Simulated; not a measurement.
# ZrPt (CsCl type): from the first guess to the electronic structure, part 2 of 2

Task: find the zero-pressure cell of ZrPt (CsCl type) and describe its electrons.

DFT r²SCAN, scalar-relativistic, plane waves, PAW (the target; the first runs use scalar-relativistic PBE). Earlier steps stand in the parts before.

## (9) Bands and density of states at the final cell

input.yaml reads:

```yaml
crystal:
  lattice:
    - [3.3410965851, 0.0, 0.0]
    - [0.0, 3.3410965851, 0.0]
    - [0.0, 0.0, 3.3410965851]
  atoms:
    - { symbol: Zr, position: [0.0, 0.0, 0.0] }
    - { symbol: Pt, position: [0.5, 0.5, 0.5] }
basis:
  ecutwfc: 500
  ecutrho_ratio: 4
kpoints:
  mp_grid: { grid: [10, 10, 10] }
  band_path:
    path:
      - [[0.0, 0.0, 0.0], [0.0, 0.5, 0.0], [0.5, 0.5, 0.0], [0.0, 0.0, 0.0], [0.5, 0.5, 0.5], [0.0, 0.5, 0.0]]
      - [[0.5, 0.5, 0.5], [0.5, 0.5, 0.0]]
    npoints: 14
hamiltonian:
  xc: r2scan
scf:
  occupations: { method: gaussian, width: 0.05 }
  n_extra_bands: 13
output:
  forces: true
  stress: true
  eigenvalues: true
  populations: true
  dos: { projected: true, de: 0.02, nscf_kmesh: { grid: [15, 15, 15] } }
  bader: true
  write_density: true
  write_potential: true
  elf: true
  volumetric_format: npy
```

Run with:

```bash
$ dft run input.yaml --threads 2 --pin off --max-ram 2662MiB --backend cpu --events-out ev --progress --plain --runs-dir out
```

Output:

```text
Warning: RAYON_NUM_THREADS=2 ignored (pool sized by the plan → 2); use --threads N
scf.n_extra_bands = 13 over 15 filled bands (N_el = 30.0): the run solves 28 bands
Engine: dft, aarch64-unknown-linux-gnu
Pseudopotentials: kind: paw
Pseudopotential: Zr, paw, valence charge 12, recommended cutoff 500 eV (meta_gga), Zr.paw
Pseudopotential: Pt, paw, valence charge 18, recommended cutoff 500 eV (meta_gga), Pt.paw
Functional definition: r2SCAN
  parameter k0 = 0.174
  parameter k1 = 0.065
  parameter a1 = 4.9479
  exchange = r2scan_x(k0 = k0, k1 = k1, a1 = a1)
  correlation = r2scan_c
Crystal: 2 atoms, lattice volume = 37.296 Å³
Basis set: ecut = 500 eV, 949 PW (Γ), exchange–correlation on 100×100×100 points (64 copies of the dense FFT grid, shifted against one another)
Bands: 28, of which v1, the nominal top of the filled ones, is band 15 counted from 1 (14 counted from 0)
Symmetry: 48 space group operations
Space group: Pm-3m (ITA 221), of the structure as read, at distance tolerance 3.3e-5 Å
k-points: 56 of 1000
Non-local potential: Zr, projectors of the file, l = 0: 3, l = 1: 2, l = 2: 2, l = 3: 2
Non-local potential: Pt, projectors of the file, l = 0: 3, l = 1: 2, l = 2: 2, l = 3: 1
PAW form: soft (Blöchl's): semilocal exchange-correlation on the pseudo side does not see the compensation charge
PAW frozen core: Zr, regenerated for the run's functional (the file was generated under x = pbe(κ = 0.804, μ = 0.2195149727645171), c = pbe(β = 0.06672455060314922))
PAW frozen core: Pt, regenerated for the run's functional (the file was generated under x = pbe(κ = 0.804, μ = 0.2195149727645171), c = pbe(β = 0.06672455060314922))
PAW one-centre angular grid: Zr, 590 points (default); XC on 160 Gauss nodes
PAW one-centre angular grid: Pt, 590 points (default); XC on 160 Gauss nodes
Initial density: superposition of atomic densities (neutral atoms: chi_scale 0, normalization atom), corrected by the library's trained network
Initial wavefunctions: pseudopotential atomic-orbital guess
Functional: x = r2scan, c = r2scan; τ floored in thin density (d = 2e-4 eV/Å³)
SCF iter   1: F=—  HF=-16733.810925 eV  |F-HF|=—  |Δ(HF+E_count)|=         —  Δρ=1.99e-2  dr2=3.11e-1  dr2_τ=3.82e-2  ethr=1.77e-3  ⟨swp⟩=5.5  Hψ=6665  notcnv=0  defer=71
preconditioner: auto → none  [metal: Δε(μ)=0.017 eV  Ē_g=14.116 eV  σ=0.050 eV  W_gap=0.19  n_scr=6 (ndim 8)  ℏωp=22.8 eV  f_vac=0.000  D(μ)=2.06/eV (n_scr^D=18)  sad-step TF]
SCF iter   2: F=—  HF=-16733.785051 eV  |F-HF|=—  |Δ(HF+E_count)|=   2.59e-2  Δρ=5.78e-3  dr2=1.93e-2  dr2_τ=1.05e-2  ethr=1.04e-3  ⟨swp⟩=2.0  Hψ=2331  notcnv=0  defer=395
SCF iter   3: F=—  HF=-16733.785373 eV  |F-HF|=—  |Δ(HF+E_count)|=   3.22e-4  Δρ=2.18e-3  dr2=1.19e-3  dr2_τ=4.71e-4  ethr=6.43e-5  ⟨swp⟩=2.1  Hψ=2067  notcnv=0  defer=395
SCF iter   4: F=—  HF=-16733.785842 eV  |F-HF|=—  |Δ(HF+E_count)|=   4.69e-4  Δρ=9.79e-4  dr2=2.65e-4  dr2_τ=2.94e-5  ethr=3.96e-6  ⟨swp⟩=1.9  Hψ=1554  notcnv=0  defer=395
SCF iter   5: F=—  HF=-16733.785893 eV  |F-HF|=—  |Δ(HF+E_count)|=   5.07e-5  Δρ=1.54e-4  dr2=3.89e-6  dr2_τ=6.68e-7  ethr=8.85e-7  ⟨swp⟩=2.4  Hψ=1906  notcnv=0  defer=395
SCF iter   6: F=—  HF=-16733.785904 eV  |F-HF|=—  |Δ(HF+E_count)|=   1.07e-5  Δρ=2.07e-5  dr2=1.75e-7  dr2_τ=2.16e-8  ethr=1.30e-8  ⟨swp⟩=2.1  Hψ=1860  notcnv=0  defer=395
SCF iter   7: F=-16733.785904 eV  HF=-16733.785904 eV  |F-HF|=3.86e-10  |Δ(HF+E_count)|=   4.83e-8  Δρ=3.68e-6  dr2=4.41e-9  dr2_τ=1.98e-10  ethr=3.33e-10  ⟨swp⟩=12.5  Hψ=9567  notcnv=0
SCF 1 converged in 7 iterations: F = -16733.785904 eV  dr2 = 4.41e-9
NSCF: frozen V_eff on 86 k-points
NSCF: frozen V_eff on 120 k-points
SCF converged after 7 iterations
Free energy (F): -16733.785904 eV
Harris-Foulkes:  -16733.785904 eV  (|F-HF|=3.86e-10)
Internal energy: -16733.784200 eV  (E = F + TS)
E sigma→0 (E₀):  -16733.785052 eV
Entropy (-TS):   -0.001703 eV (-0.852 meV/atom)
Fermi energy:    18.648808 eV
--- Per-component energies (eV) ---
  E_band       = -297.081531
  E_kinetic    = 971.286846
  E_local      = -2384.381939  (includes V_loc(G=0)·N_el)
  E_nonlocal   = 279.129189
  E_hartree    = 866.460886
  E_xc         = -407.241038
  E_vxc        = -551.302458  (∫ρ·V_xc dr)
  E_paw        = -12450.664249  (= ΣΔE_a)
  E_vpaw       = -379.331308  (= ΣTr[D̂ρ^β])
  E_aug_tail   = 0.000180  (compensation charges beyond the density's cutoff)
  E_vtau       = 34.593942  (kinetic-family band-sum trace: ∫τ·v_τ [+ j·A + Jᵃ·Aᵃ] dr)
  E_ewald      = -3607.977840
  E_core_change = -0.396236  (= ΣΔE_core)
  E_smearing   = -0.001703  (= −TS)
  E_closure    = 0.000000  (closes the sum)
  Σ components = -16733.785904   (vs F -16733.785904, Δ=0.00e0)
--- Forces (eV/Å), atoms counted from 1 ---
  atom   1  Zr     0.00000000    -0.00000000    -0.00000000
  atom   2  Pt     0.00000000    -0.00000000    -0.00000000
  max |Σ_I F_I| component: 7.57e-29 eV/Å
--- Stress (GPa, compression-positive) ---
       -0.000317       0.000000       0.000000
       -0.000000      -0.000317       0.000000
        0.000000       0.000000      -0.000317
  P = ⅓ Tr σ = -0.0003 GPa (-0.003 kbar)
--- Band table (eV; the first three rows and the last of 56) ---
  k-point 0: bands = ["-82.2375", "-35.8397", "-35.8397", "-35.8397", "-32.6722", "-9.8115", "-9.8115", "-9.8115", "9.9958", "12.7658", "12.7658", "15.2466", "15.2466", "15.2466", "19.5455", "19.5455", "22.6284", "22.6284", "22.6284", "25.7897", "25.7897", "25.7897", "33.0931", "33.0931", "33.0931", "33.1496", "36.9225", "36.9225"]
  k-point 1: bands = ["-82.2374", "-35.8437", "-35.8394", "-35.8394", "-32.6681", "-9.8511", "-9.8096", "-9.8096", "10.1974", "12.8455", "12.9022", "15.2215", "15.2215", "15.2867", "19.3621", "19.6014", "21.9849", "21.9849", "22.5272", "25.0857", "26.6556", "26.6556", "33.0568", "33.4251", "33.4251", "33.7896", "36.9006", "37.0721"]
  k-point 2: bands = ["-82.2372", "-35.8540", "-35.8387", "-35.8387", "-32.6573", "-9.9533", "-9.8045", "-9.8045", "10.7730", "13.0722", "13.2718", "15.1611", "15.1611", "15.3959", "18.8737", "19.6217", "20.9128", "20.9128", "22.2621", "23.7883", "28.3964", "28.3964", "32.9892", "34.1698", "34.3528", "34.3528", "37.3811", "37.5848"]
  k-point 55: bands = ["-82.2353", "-35.8663", "-35.8663", "-35.8663", "-32.5825", "-10.1121", "-10.1121", "-10.1121", "14.1639", "14.1639", "14.1639", "16.0335", "16.0335", "16.0335", "16.7116", "16.7116", "20.6953", "23.1820", "23.1820", "27.7446", "27.7446", "27.7446", "29.4891", "29.7773", "29.7773", "29.7773", "42.9988", "42.9988"]
--- Löwdin populations: 2 sites ---
  site symbol       q [e]
     0     Zr     11.7989
     1     Pt     17.9399
  spilling = 0.008705 (of n_electrons = 30.000000)
--- Bader charges: 2 sites ---
  site symbol  charge [e]  shift [e]
     0     Zr      1.7294     0.0003
     1     Pt     -1.7294     0.0003
  estimated error of the sums over rays = 2.9e-4 e
```

Wall time 15 s (2 threads of Arm Neoverse V1, shared host); peak memory 0.43 GiB.

This gives: volume 18.648 Å³/atom, pressure 0.00 GPa, metallic.

Levels next to the Fermi level at the named points, in eV from the Fermi level:

```csv
point,filled,empty
Γ,-3.40 -3.40 -3.40,0.90 0.90 3.98
X,-2.93 -1.34 -1.21,0.55 0.55 2.91
M,-4.57 -2.00 -1.48,0.32 0.32 1.56
R,-2.62 -1.94 -1.94,2.05 4.53 4.53
```

Bands that cross the Fermi level on the path (counted from 0), with the number of crossings: 14: 6, 15: 6.

Counts of states by energy window, in eV from the Fermi level:

```csv
from,to,total,Pt 5d,Zr 4d,Pt 6s,Zr 5s
-7,-6,0.64,0.13,0.11,0.23,0.14
-6,-5,2.06,1.16,0.45,0.28,0.13
-5,-4,4.03,3.16,0.65,0.06,0.10
-4,-3,3.67,3.06,0.39,0.12,0.05
-3,-2,1.11,0.62,0.27,0.07,0.09
-2,-1,0.72,0.37,0.20,0.08,0.04
-1,0,1.46,0.38,0.78,0.05,0.13
0,1,2.38,0.42,1.68,0.05,0.05
1,2,1.91,0.19,1.54,0.04,0.03
2,3,1.00,0.10,0.78,0.03,0.03
3,4,2.19,0.24,1.78,0.05,0.05
4,5,0.78,0.03,0.42,0.07,0.12
5,6,0.96,0.02,0.33,0.10,0.19
```

The projection uses the shells of the potentials' files: it has no valence p orbitals on Zr, Pt, so such weight is missing from the shares.

Density in a lattice plane of the grid's cell (edges 3.34 and 3.34 Å, at 0.000 of the third edge), which holds Zr.

Ten even steps from '0' (0.14 e/Å³) to '9' (4.00 e/Å³):
```
899975210000000001257999
999864200000000000246899
887642100000000000124678
654321000000000000012345
322110000000000000001122
100000000000000000000000
000000000000000000000000
000000000000000000000000
000000000000000000000000
000000000000000000000000
000000000000000000000000
000000000000000000000000
000000000000000000000000
100000000000000000000000
322110000000000000001122
654321000000000000012345
887642100000000000124678
999864200000000000246899
899975210000000001257999
679985310000000001358997
```
Columns run along the first of these edges and rows up along the second, over one cell in 24 and 20 even steps from the bottom left corner. Atoms in the plane (fractional): Zr at (0.00, 0.00).

ELF in the same plane.

Values, 12 rows by 12 columns:
```
0.37 0.62 0.80 0.55 0.15 0.12 0.19 0.12 0.15 0.55 0.80 0.62
0.78 0.80 0.71 0.33 0.12 0.19 0.28 0.19 0.12 0.33 0.71 0.80
0.63 0.55 0.33 0.15 0.17 0.28 0.34 0.28 0.17 0.15 0.33 0.55
0.18 0.15 0.12 0.17 0.26 0.32 0.33 0.32 0.26 0.17 0.12 0.15
0.10 0.12 0.19 0.28 0.32 0.31 0.30 0.31 0.32 0.28 0.19 0.12
0.16 0.19 0.28 0.34 0.33 0.30 0.28 0.30 0.33 0.34 0.28 0.19
0.10 0.12 0.19 0.28 0.32 0.31 0.30 0.31 0.32 0.28 0.19 0.12
0.18 0.15 0.12 0.17 0.26 0.32 0.33 0.32 0.26 0.17 0.12 0.15
0.63 0.55 0.33 0.15 0.17 0.28 0.34 0.28 0.17 0.15 0.33 0.55
0.78 0.80 0.71 0.33 0.12 0.19 0.28 0.19 0.12 0.33 0.71 0.80
0.37 0.62 0.80 0.55 0.15 0.12 0.19 0.12 0.15 0.55 0.80 0.62
0.00 0.37 0.78 0.63 0.18 0.10 0.16 0.10 0.18 0.63 0.78 0.37
```
Columns run along the first of these edges and rows up along the second, over one cell in 12 and 12 even steps from the bottom left corner. Atoms in the plane (fractional): Zr at (0.00, 0.00).

Both are smooth fields of the valence electrons: close to the nuclei they are not physical.

ELF in the plane through atom 1 (Zr) and two of its nearest Pt neighbours, 7.2 Å on a side, that atom in the middle and its first bond to the right.

Values, 10 rows by 13 columns:
```
0.50 0.10 0.34 0.35 0.40 0.37 0.30 0.27 0.16 0.56 0.31 0.13 0.39
0.43 0.58 0.28 0.44 0.68 0.67 0.37 0.20 0.74 0.21 0.74 0.23 0.34
0.70 0.16 0.30 0.30 0.50 0.46 0.35 0.25 0.27 0.73 0.58 0.14 0.33
0.33 0.34 0.30 0.29 0.32 0.20 0.14 0.11 0.20 0.29 0.34 0.33 0.28
0.46 0.66 0.59 0.33 0.15 0.75 0.66 0.75 0.15 0.34 0.58 0.67 0.47
0.47 0.67 0.58 0.34 0.15 0.75 0.66 0.75 0.15 0.33 0.59 0.66 0.46
0.28 0.33 0.34 0.29 0.20 0.11 0.14 0.20 0.32 0.29 0.30 0.34 0.33
0.33 0.14 0.58 0.73 0.27 0.25 0.35 0.46 0.50 0.30 0.30 0.16 0.70
0.34 0.23 0.74 0.21 0.74 0.20 0.37 0.67 0.68 0.44 0.28 0.58 0.43
0.39 0.13 0.31 0.56 0.16 0.27 0.30 0.37 0.40 0.35 0.34 0.10 0.50
```
Atoms in the plane (Å from the middle): Pt (2.9, 0.0), Pt (-1.0, 2.7), Zr (1.9, 2.7), Pt (1.0, -2.7), Pt (-2.9, 0.0), Zr (0.0, 0.0), Zr (-1.9, -2.7).

## (10) What came out

The summary covers parts 1 to 2. Changes of volume or cell count from the first structure of part 1.

| quantity | value |
| --- | --- |
| space group | Pm-3m (No. 221) |
| conventional cell | a = 3.341 Å, b = 3.341 Å, c = 3.341 Å, α = 90.00°, β = 90.00°, γ = 90.00° |
| volume | 18.648 Å³/atom |
| pressure | 0.00 GPa |
| gap | none (metal) |
| states at the Fermi level | 1.8 per eV per cell |
| Bader charges | Zr +1.73; Pt -1.73 e |

**Reading.** Over the 6 runs shown the cell moved from 18.31 to 18.65 Å³/atom, a change of +1.8 %, where the pressure is zero within 0.01 GPa. r²SCAN puts the volume about 1 % below the PBE estimate, which also had a coarser mesh. Bands cross the Fermi level, so it is a metal at this level; the largest share of the states at the Fermi level is Zr 4d (68 % of the projected weight, then Pt 5d with 22 %). Zr gives up the most charge, +1.73 e by Bader's partition. Spin–orbit coupling is left out, though the cell holds Pt; in elements this heavy it can shift levels and gaps by tenths of an eV.
